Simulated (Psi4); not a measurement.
**SnCl4 (tin tetrachloride) at B2PLYP/def2-SVP (core potential, density fitting for correlation)**

Aim: the vertical singlet–triplet gap of SnCl4 (tin tetrachloride) at B2PLYP/def2-SVP (core potential, density fitting for correlation), from 2 runs. 

The calculation is run with Psi4 1.11.

2 further runs of the same task are left out: 1 that didn't finish, 1 set aside as unsound or not needed.

**1. The molecule**

The species is SnCl4 (5 atoms), meant as a singlet with charge 0. SMILES: `[Cl][Sn]([Cl])([Cl])[Cl]`. The shape is that of a PBE0-D4/def2-TZVP optimisation.

Bond lengths: Cl1–Sn2 2.287 Å, Sn2–Cl3 2.287 Å, Sn2–Cl4 2.287 Å, Sn2–Cl5 2.287 Å. Angles: Cl1–Sn2–Cl3 109.5°, Cl1–Sn2–Cl4 109.5°, Cl1–Sn2–Cl5 109.5°, Cl3–Sn2–Cl4 109.5°, Cl3–Sn2–Cl5 109.5°, Cl4–Sn2–Cl5 109.5°.

**2. A single-point energy at B2PLYP/def2-SVP (core potential, density fitting for correlation)**

Contents of run.py:

```python
import psi4

psi4.set_memory('2200 MB')
psi4.set_num_threads(1)
psi4.set_output_file('psi4.out', False)

mol = psi4.geometry("""
Cl
Sn 1 2.287484
Cl 2 2.287458 1 109.47044
Cl 2 2.287395 3 109.47141 1 -119.99967
Cl 2 2.287446 4 109.47266 3 120.00058
symmetry c1
""")

psi4.set_options({
    'basis': 'def2-SVP',
    'puream': True,
    'e_convergence': 1e-09,
    'd_convergence': 1e-08,
    'scf_type': 'pk',
    'dft_radial_points': 99,
    'dft_spherical_points': 590,
    'num_frozen_docc': 24,
})

E = psi4.energy('B2PLYP', molecule=mol)
print(f'total energy {E:.8f} hartree = {E * 27.211386:.5f} eV')
for k, v in sorted(psi4.core.scalar_variables().items()):
    print(f'{k:45s} {v:18.10f}')
```

Launch:

```sh
$ python run.py
```

psi4.out:

```text
[...]
    !!!  WARNING: ECP capability is in beta. Please check occupations closely.  !!!
[...]
  Running in c1 symmetry.
[...]
  Nuclear repulsion =  591.733352028766149
[...]
  Multiplicity = 1
[...]
  Nalpha       = 45
  Nbeta        = 45
[...]
    Number of basis functions: 98
[...]
   @RKS iter   1: -2053.56825604621736   -1.30840e+00   3.27257e-03 DIIS/ADIIS
[...]
   @RKS iter  10: -2053.61970514491804   -4.54747e-12   2.80014e-09 DIIS
[...]
    Orbital Energies [Eh]
    ---------------------
    Doubly Occupied:
       1A   -102.904763     2A   -102.904697     3A   -102.904692
       4A   -102.904688     5A     -9.937869     6A     -9.937849
       7A     -9.937843     8A     -9.937839     9A     -7.583266
      10A     -7.583254    11A     -7.583250    12A     -7.583245
      13A     -7.577590    14A     -7.577589    15A     -7.577585
      16A     -7.577573    17A     -7.577572    18A     -7.577569
      19A     -7.577565    20A     -7.577564    21A     -5.528413
      22A     -3.807221    23A     -3.807221    24A     -3.807221
      25A     -1.265089    26A     -1.265087    27A     -1.265086
      28A     -1.257177    29A     -1.257177    30A     -0.975032
      31A     -0.939330    32A     -0.939322    33A     -0.939317
      34A     -0.603526    35A     -0.475874    36A     -0.475869
[...]
  @RKS Final Energy: -2053.61970514491804
   => Energetics <=
    Nuclear Repulsion Energy =            591.7333520287661486
    One-Electron Energy =               -4096.8287583054971037
    Two-Electron Energy =                1514.0908414838991121
    DFT Exchange-Correlation Energy =     -62.6151403520860796
    Empirical Dispersion Energy =           0.0000000000000000
    VV10 Nonlocal Energy =                  0.0000000000000000
    Total Energy =                      -2053.6197051449180435
[...]
 Multipole Moments:
 ------------------------------------------------------------------------------------
     Multipole            Electronic (a.u.)      Nuclear  (a.u.)        Total (a.u.)
 ------------------------------------------------------------------------------------
 L = 1.  Multiply by 2.5417464519 to convert [e a0] to [Debye]
 Dipole X            :          0.0007017           -0.0006163            0.0000853
 Dipole Y            :          0.0009259           -0.0008281            0.0000978
 Dipole Z            :          0.0010450           -0.0009183            0.0001267
 Magnitude           :                                                    0.0001814
[...]
```

The script printed:

```text
total energy -2053.82650427 hartree = -55887.46578 eV
B2PLYP DOUBLE-HYBRID CORRECTION ENERGY             -0.2067991251
B2PLYP TOTAL ENERGY                             -2053.8265042701
CURRENT ENERGY                                  -2053.8265042701
CURRENT REFERENCE ENERGY                        -2053.6197051449
DD SOLVATION ENERGY                                 0.0000000000
DFT FUNCTIONAL TOTAL ENERGY                     -2053.6197051449
DFT TOTAL ENERGY                                -2053.8265042701
DFT VV10 ENERGY                                     0.0000000000
DFT XC ENERGY                                     -62.6151403521
DOUBLE-HYBRID CORRECTION ENERGY                    -0.2067991251
GRID ELECTRONS ALPHA                               45.0000004661
GRID ELECTRONS BETA                                45.0000004661
GRID ELECTRONS TOTAL                               90.0000009323
NUCLEAR REPULSION ENERGY                          591.7333520288
ONE-ELECTRON ENERGY                             -4096.8287583055
PCM POLARIZATION ENERGY                             0.0000000000
PE ENERGY                                           0.0000000000
SCF ITERATION ENERGY                            -2053.6197051449
SCF ITERATIONS                                     10.0000000000
SCF TOTAL ENERGY                                -2053.6197051449
TWO-ELECTRON ENERGY                              1514.0908414839
XC GRID RADIAL POINTS                              99.0000000000
XC GRID SPHERICAL POINTS                          590.0000000000
XC GRID TOTAL POINTS                           271186.0000000000
```

It took 6.3 s on 1 thread of Intel Xeon 6975P-C (Granite Rapids), shared host; peak memory 0.87 GiB.

**3. The triplet**

Contents of run.py:

```python
import numpy as np
from ase.calculators.psi4 import Psi4
from ase import Atoms

atoms = Atoms(['Cl', 'Sn', 'Cl', 'Cl', 'Cl'], positions=[
    [-1.096620, -0.161700, 2.000940],
    [-0.000010, 0.000000, -0.000030],
    [1.898840, -1.273760, 0.066050],
    [-1.361990, -0.748170, -1.678550],
    [0.559780, 2.183620, -0.388420],
])
calc = Psi4(atoms=atoms, method='b2plyp', basis='def2-SVP', memory='2200MB', num_threads=1, charge=0, multiplicity=3, label='psi4-calc', reference='uks')
calc.psi4.set_options({'puream': True, 'e_convergence': 1e-09, 'd_convergence': 1e-08, 'scf_type': 'pk', 'dft_radial_points': 99, 'dft_spherical_points': 590, 'num_frozen_docc': 24, 'maxiter': 100})
atoms.calc = calc

print(f'energy: {atoms.get_potential_energy():.6f} eV')
```

Launch:

```sh
$ python run.py
```

psi4-calc.dat:

```text
[...]
    !!!  WARNING: ECP capability is in beta. Please check occupations closely.  !!!
[...]
  Running in c1 symmetry.
[...]
  Nuclear repulsion =  591.733398551291884
[...]
  Multiplicity = 3
[...]
  Nalpha       = 46
  Nbeta        = 44
[...]
    Number of basis functions: 98
[...]
   @UKS iter   1: -2053.35195482542622   -1.05347e+00   3.44392e-03 DIIS/ADIIS
[...]
   @UKS iter  49: -2053.41351515554788    2.04636e-11   8.35578e-09 DIIS
[...]
   @S^2 Observed:                2.015120600E+00
[...]
    Orbital Energies [Eh]
    ---------------------
    Alpha Occupied:
       1A   -102.952398     2A   -102.951275     3A   -102.857818
       4A   -102.857783     5A     -9.986960     6A     -9.985833
       7A     -9.892397     8A     -9.892383     9A     -7.638249
      10A     -7.637049    11A     -7.628095    12A     -7.626982
      13A     -7.623543    14A     -7.622450    15A     -7.538870
      16A     -7.538863    17A     -7.532252    18A     -7.532237
      19A     -7.531998    20A     -7.531995    21A     -5.472300
      22A     -3.751469    23A     -3.748717    24A     -3.746528
      25A     -1.214723    26A     -1.211794    27A     -1.207562
      28A     -1.202160    29A     -1.201274    30A     -1.016795
      31A     -0.999237    32A     -0.921377    33A     -0.906124
      34A     -0.615474    35A     -0.512081    36A     -0.504106
[...]
  @UKS Final Energy: -2053.41351515554788
   => Energetics <=
    Nuclear Repulsion Energy =            591.7333985512918844
    One-Electron Energy =               -4097.8320621667653540
    Two-Electron Energy =                1515.3188381305797066
    DFT Exchange-Correlation Energy =     -62.6336896706540713
    Empirical Dispersion Energy =           0.0000000000000000
    VV10 Nonlocal Energy =                  0.0000000000000000
    Total Energy =                      -2053.4135151555478842
[...]
 Multipole Moments:
 ------------------------------------------------------------------------------------
     Multipole            Electronic (a.u.)      Nuclear  (a.u.)        Total (a.u.)
 ------------------------------------------------------------------------------------
 L = 1.  Multiply by 2.5417464519 to convert [e a0] to [Debye]
 Dipole X            :         -1.0617007            0.0004616           -1.0612391
 Dipole Y            :         -0.3940340           -0.0000923           -0.3941263
 Dipole Z            :          0.1271333            0.0012924            0.1284257
 Magnitude           :                                                    1.1393231
[...]
```

On the terminal:

```text
energy: -55881.974828 eV
```

It took 29 s on 1 thread of Intel Xeon 6975P-C (Granite Rapids), shared host; peak memory 0.88 GiB.

**4. Outcome**

At B2PLYP/def2-SVP (core potential, density fitting for correlation), 24 core orbitals frozen:

| quantity | value |
| --- | --- |
| singlet: total energy | -2053.82650 Eh |
| singlet: HOMO energy (SCF part's orbitals) | -10.83 eV |
| singlet: LUMO energy (SCF part's orbitals) | -1.66 eV |
| singlet: HOMO–LUMO gap (SCF part's orbitals) | 9.16 eV |
| triplet: total energy | -2053.62471 Eh |
| triplet: HOMO energy (SCF part's orbitals) (highest over α and β) | -5.25 eV |
| triplet: ⟨S²⟩ | 2.015 |
| vertical energy of the triplet above the singlet | 5.491 eV |

What this shows: At this shape the triplet lies 5.49 eV (127 kcal/mol) above the singlet.
